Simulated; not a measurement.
# C₃H₅BO₂: geometry optimisation

Aim: relax C₃H₅BO₂ at this level.

Method: RKS PBE-D4/def2-SVP; program: unnamed code.

### Step 1. The starting structure

11 atoms, charge 0, spin multiplicity 1.

Atoms are counted from 1 here; the program's logs count them from 0.

Bond lengths: C1–B2 1.543 Å, C1–H7 1.108 Å, C1–H8 1.118 Å, C1–H9 1.108 Å, B2–C3 1.587 Å, B2–C5 1.629 Å, C3–O4 1.481 Å, C3–H10 1.111 Å, C3–H11 1.112 Å, O4–C5 1.401 Å, C5–O6 1.205 Å. Angles: B2–C1–H7 114.8°, B2–C1–H8 105.0°, B2–C1–H9 113.5°, H7–C1–H8 106.1°, H7–C1–H9 110.8°, H8–C1–H9 105.8°, C1–B2–C3 139.4°, C1–B2–C5 137.3°, C3–B2–C5 83.2°, B2–C3–O4 90.0°, B2–C3–H10 117.9°, B2–C3–H11 117.5°, O4–C3–H10 111.0°, O4–C3–H11 111.0°, H10–C3–H11 108.1°, C3–O4–C5 95.5°, B2–C5–O4 91.2°, B2–C5–O6 143.9° and more.

As a file:

```mol
C3H5BO2
  3D, bonds by distance, orders not assigned

 11 11  0  0  0  0  0  0  0  0999 V2000
   -0.5692   -0.9437    1.2509 C   0  0
   -0.0161   -0.0128    0.1516 B   0  0
    0.6728   -0.1097   -1.2743 C   0  0
    0.6524    1.3669   -1.3858 O   0  0
    0.0517    1.5885   -0.1398 C   0  0
   -0.2120    2.6730    0.3151 O   0  0
   -0.0828   -1.9378    1.3061 H   0  0
   -1.6324   -1.1351    0.9615 H   0  0
   -0.6087   -0.4697    2.2518 H   0  0
    0.0952   -0.5793   -2.0995 H   0  0
    1.7142   -0.4974   -1.3167 H   0  0
  1  2  8  0
  1  7  8  0
  1  8  8  0
  1  9  8  0
  2  3  8  0
  2  5  8  0
  3  4  8  0
  3 10  8  0
  3 11  8  0
  4  5  8  0
  5  6  8  0
M  END
```

### Step 2. Relaxation

input.yaml

```yaml
crystal:
  periodic: [false, false, false]
  atoms:
    - { symbol: C, position_ang: [-0.56916, -0.943727, 1.250897] }
    - { symbol: B, position_ang: [-0.016072, -0.012781, 0.151571] }
    - { symbol: C, position_ang: [0.672803, -0.109709, -1.27431] }
    - { symbol: O, position_ang: [0.652435, 1.366932, -1.385831] }
    - { symbol: C, position_ang: [0.051651, 1.588546, -0.139827] }
    - { symbol: O, position_ang: [-0.211965, 2.673036, 0.315068] }
    - { symbol: H, position_ang: [-0.082819, -1.937825, 1.306112] }
    - { symbol: H, position_ang: [-1.632373, -1.135078, 0.961542] }
    - { symbol: H, position_ang: [-0.608666, -0.469671, 2.251795] }
    - { symbol: H, position_ang: [0.095237, -0.579308, -2.099451] }
    - { symbol: H, position_ang: [1.714228, -0.497415, -1.316665] }
basis:
  gaussian: { orbitals: def2-SVP }
hamiltonian:
  xc: pbe
  dispersion: d4
output:
  forces: true
relax:
  f_tol: 0.003
  max_steps: 120
```

Command:

```console
dft run input.yaml --threads 1 --pin off --max-ram 2560MiB --backend cpu --events-out ev --progress --plain --runs-dir out
```

Output:

```text
Warning: RAYON_NUM_THREADS=1 ignored (pool sized by the plan → 1); use --threads N
The last accepted step is kept in <dir> (removed where the run ends without a failure and the disk answers)
Engine: dft, aarch64-unknown-linux-gnu
Functional definition: PBE
  parameter kappa = 0.804
  parameter beta = 0.06672455060314922
  exchange = pbe_x(kappa = kappa, mu = beta*pi^2/3)
  correlation = pbe_c(beta = beta)
1204 factors; their error is unknown
mean field evaluation 1: about -7936.2596 eV, gradient 6.8e1 eV
mean field evaluation 2: about -7918.4198 eV, gradient 1.1e2 eV
mean field evaluation 4: about -7946.4828 eV, gradient 1.1e1 eV
mean field evaluation 8: about -7946.7043 eV, gradient 7.1e-2 eV
mean field evaluation 16: about -7946.6568 eV, gradient 1.1e-4 eV
mean field -7946.65684256 eV, -292.0342525268 hartree, gradient 1.9e-5 eV, S^2 0.000000; 0 other end points of the search recorded, 0 dependent functions left out
the calculation of the forces begins
reference -7946.65687342 eV, -292.0342536606 hartree; 22, 22 occupied and 87, 87 virtual orbitals, 1204 factors
relax step   1: F+E_penalty+E_count = -7946.85768256 eV  Δ(F+E_penalty+E_count) = +0.000e0 eV  max|allowed force component| = 1.820e-2 eV/Å  Δτ_max = 0.0000 Å  (29 SCF iters, accepted)
these checks for a lower state are left out or cut short: starts, cluster_reference, orbital_swaps, neighbouring_geometries, increment
1204 factors; their error is unknown
mean field -7946.65698972 eV, -292.0342579346 hartree, gradient 1.4e-5 eV, S^2 0.000000; 0 other end points of the search recorded, 0 dependent functions left out
the calculation of the forces begins
reference -7946.65702060 eV, -292.0342590693 hartree; 22, 22 occupied and 87, 87 virtual orbitals, 1204 factors
relax step   2: F+E_penalty+E_count = -7946.85783847 eV  Δ(F+E_penalty+E_count) = -1.559e-4 eV  max|allowed force component| = 1.320e-2 eV/Å  Δτ_max = 0.0092 Å  (32 SCF iters, accepted)
these checks for a lower state are left out or cut short: starts, cluster_reference, orbital_swaps, neighbouring_geometries, increment
1204 factors; their error is unknown
mean field evaluation 32: about -7946.6573 eV, gradient 1.4e-5 eV
mean field -7946.65731373 eV, -292.0342698419 hartree, gradient 1.4e-5 eV, S^2 0.000000; 0 other end points of the search recorded, 0 dependent functions left out
the calculation of the forces begins
reference -7946.65734476 eV, -292.0342709822 hartree; 22, 22 occupied and 87, 87 virtual orbitals, 1204 factors
relax step   3: F+E_penalty+E_count = -7946.85819726 eV  Δ(F+E_penalty+E_count) = -3.588e-4 eV  max|allowed force component| = 3.683e-2 eV/Å  Δτ_max = 0.0493 Å  (31 SCF iters, accepted)
these checks for a lower state are left out or cut short: starts, cluster_reference, orbital_swaps, neighbouring_geometries, increment
1204 factors; their error is unknown
mean field -7946.65746431 eV, -292.0342753757 hartree, gradient 1.4e-5 eV, S^2 0.000000; 0 other end points of the search recorded, 0 dependent functions left out
the calculation of the forces begins
reference -7946.65749538 eV, -292.0342765174 hartree; 22, 22 occupied and 87, 87 virtual orbitals, 1204 factors
relax step   4: F+E_penalty+E_count = -7946.85835624 eV  Δ(F+E_penalty+E_count) = -1.590e-4 eV  max|allowed force component| = 2.621e-2 eV/Å  Δτ_max = 0.0128 Å  (32 SCF iters, accepted)
these checks for a lower state are left out or cut short: starts, cluster_reference, orbital_swaps, neighbouring_geometries, increment
1204 factors; their error is unknown
mean field -7946.65759502 eV, -292.0342801792 hartree, gradient 1.4e-5 eV, S^2 0.000000; 0 other end points of the search recorded, 0 dependent functions left out
the calculation of the forces begins
reference -7946.65762617 eV, -292.0342813236 hartree; 22, 22 occupied and 87, 87 virtual orbitals, 1204 factors
relax step   5: F+E_penalty+E_count = -7946.85850655 eV  Δ(F+E_penalty+E_count) = -1.503e-4 eV  max|allowed force component| = 1.941e-2 eV/Å  Δτ_max = 0.0237 Å  (32 SCF iters, accepted)
these checks for a lower state are left out or cut short: starts, cluster_reference, orbital_swaps, neighbouring_geometries, increment
1204 factors; their error is unknown
mean field -7946.65762275 eV, -292.0342811980 hartree, gradient 1.4e-5 eV, S^2 0.000000; 0 other end points of the search recorded, 0 dependent functions left out
the calculation of the forces begins
reference -7946.65765392 eV, -292.0342823436 hartree; 22, 22 occupied and 87, 87 virtual orbitals, 1204 factors
relax step   6: F+E_penalty+E_count = -7946.85854445 eV  Δ(F+E_penalty+E_count) = -3.790e-5 eV  max|allowed force component| = 1.188e-2 eV/Å  Δτ_max = 0.0118 Å  (32 SCF iters, accepted)
these checks for a lower state are left out or cut short: starts, cluster_reference, orbital_swaps, neighbouring_geometries, increment
1204 factors; their error is unknown
mean field -7946.65764297 eV, -292.0342819411 hartree, gradient 1.4e-5 eV, S^2 0.000000; 0 other end points of the search recorded, 0 dependent functions left out
the calculation of the forces begins
reference -7946.65767417 eV, -292.0342830875 hartree; 22, 22 occupied and 87, 87 virtual orbitals, 1204 factors
relax step   7: F+E_penalty+E_count = -7946.85856258 eV  Δ(F+E_penalty+E_count) = -1.812e-5 eV  max|allowed force component| = 4.947e-3 eV/Å  Δτ_max = 0.0084 Å  (32 SCF iters, accepted)
these checks for a lower state are left out or cut short: starts, cluster_reference, orbital_swaps, neighbouring_geometries, increment
1204 factors; their error is unknown
mean field evaluation 64: about -7946.6577 eV, gradient 8.0e-4 eV
mean field -7946.65765889 eV, -292.0342825261 hartree, gradient 1.9e-5 eV, S^2 0.000000; 0 other end points of the search recorded, 0 dependent functions left out
the calculation of the forces begins
reference -7946.65769009 eV, -292.0342836729 hartree; 22, 22 occupied and 87, 87 virtual orbitals, 1204 factors
relax step   8: F+E_penalty+E_count = -7946.85856983 eV  Δ(F+E_penalty+E_count) = -7.252e-6 eV  max|allowed force component| = 2.299e-3 eV/Å  Δτ_max = 0.0048 Å  (24 SCF iters, accepted)
1204 factors; their error is unknown
mean field -7946.65765889 eV, -292.0342825261 hartree, gradient 2.0e-5 eV, S^2 0.000000; 1 other end points of the search recorded, 0 dependent functions left out
the calculation of the forces begins
reference -7946.65769009 eV, -292.0342836729 hartree; 22, 22 occupied and 87, 87 virtual orbitals, 1204 factors
Total energy: -7946.85860103 eV, -292.0416670138 hartree
Atom 0 at    -0.568837    -0.949963     1.245984 Å, force     0.000922    -0.000170     0.000795 eV/Å
Atom 1 at    -0.009086    -0.021196     0.148709 Å, force    -0.002299     0.000288    -0.000951 eV/Å
Atom 2 at     0.693866    -0.109032    -1.270741 Å, force     0.000837    -0.001043    -0.001175 eV/Å
Atom 3 at     0.635181     1.365989    -1.392454 Å, force     0.000812    -0.000838    -0.000605 eV/Å
Atom 4 at     0.028534     1.580295    -0.147989 Å, force     0.001113    -0.000211    -0.000950 eV/Å
Atom 5 at    -0.257412     2.660653     0.302701 Å, force    -0.001288     0.001369     0.001285 eV/Å
Atom 6 at    -0.159310    -1.978616     1.255045 Å, force     0.000019    -0.000114    -0.000337 eV/Å
Atom 7 at    -1.660717    -1.036707     1.020506 Å, force    -0.000318    -0.000199     0.000065 eV/Å
Atom 8 at    -0.518964    -0.498870     2.257792 Å, force    -0.000014    -0.000083     0.000635 eV/Å
Atom 9 at     0.136486    -0.600162    -2.098147 Å, force     0.000412     0.001211     0.001656 eV/Å
Atom 10 at     1.745559    -0.469391    -1.300506 Å, force    -0.000195    -0.000211    -0.000418 eV/Å
Dipole moment:    -0.023059    -0.908773     0.087309 e Å
```

Wall time 29 s (1 thread of Arm Neoverse V2, shared host); peak memory 0.14 GiB.

The steps of the relaxation:

| step | energy from step 1 (eV) | largest force component (eV/Å) |
| --- | --- | --- |
| 1 | 0.0000 | 0.0182 |
| 2 | -0.0002 | 0.0132 |
| 3 | -0.0005 | 0.0368 |
| 4 | -0.0007 | 0.0262 |
| 5 | -0.0008 | 0.0194 |
| 6 | -0.0009 | 0.0119 |
| 7 | -0.0009 | 0.0049 |
| 8 | -0.0009 | 0.0023 |

Bond lengths before and after, largest changes first:

| bond | before (Å) | after (Å) | change (Å) |
| --- | --- | --- | --- |
| C1–H7 | 1.108 | 1.107 | -0.001 |
| C1–H9 | 1.108 | 1.109 | +0.001 |
| C3–H10 | 1.111 | 1.112 | +0.001 |
| C1–B2 | 1.543 | 1.543 | -0.000 |
| C3–O4 | 1.481 | 1.481 | +0.000 |
| C5–O6 | 1.205 | 1.205 | -0.000 |
| B2–C5 | 1.629 | 1.629 | +0.000 |
| B2–C3 | 1.587 | 1.586 | -0.000 |

### Step 3. Summary of results

```
             quantity      value
        energy gained  0.0009 eV
root mean square move    0.061 Å
        dipole moment     4.39 D
```

In words: Bond lengths: C1–B2 1.543 Å, C1–H7 1.107 Å, C1–H8 1.118 Å, C1–H9 1.109 Å, B2–C3 1.586 Å, B2–C5 1.629 Å, C3–O4 1.481 Å, C3–H10 1.112 Å, C3–H11 1.112 Å, O4–C5 1.401 Å, C5–O6 1.205 Å. Angles: B2–C1–H7 115.5°, B2–C1–H8 104.9°, B2–C1–H9 112.8°, H7–C1–H8 106.9°, H7–C1–H9 110.7°, H8–C1–H9 105.0°, C1–B2–C3 139.8°, C1–B2–C5 136.9°, C3–B2–C5 83.2°, B2–C3–O4 90.0°, B2–C3–H10 117.9°, B2–C3–H11 117.4°, O4–C3–H10 111.0°, O4–C3–H11 111.0°, H10–C3–H11 108.1°, C3–O4–C5 95.5°, B2–C5–O4 91.2°, B2–C5–O6 143.9° and more. No frequencies were computed here.
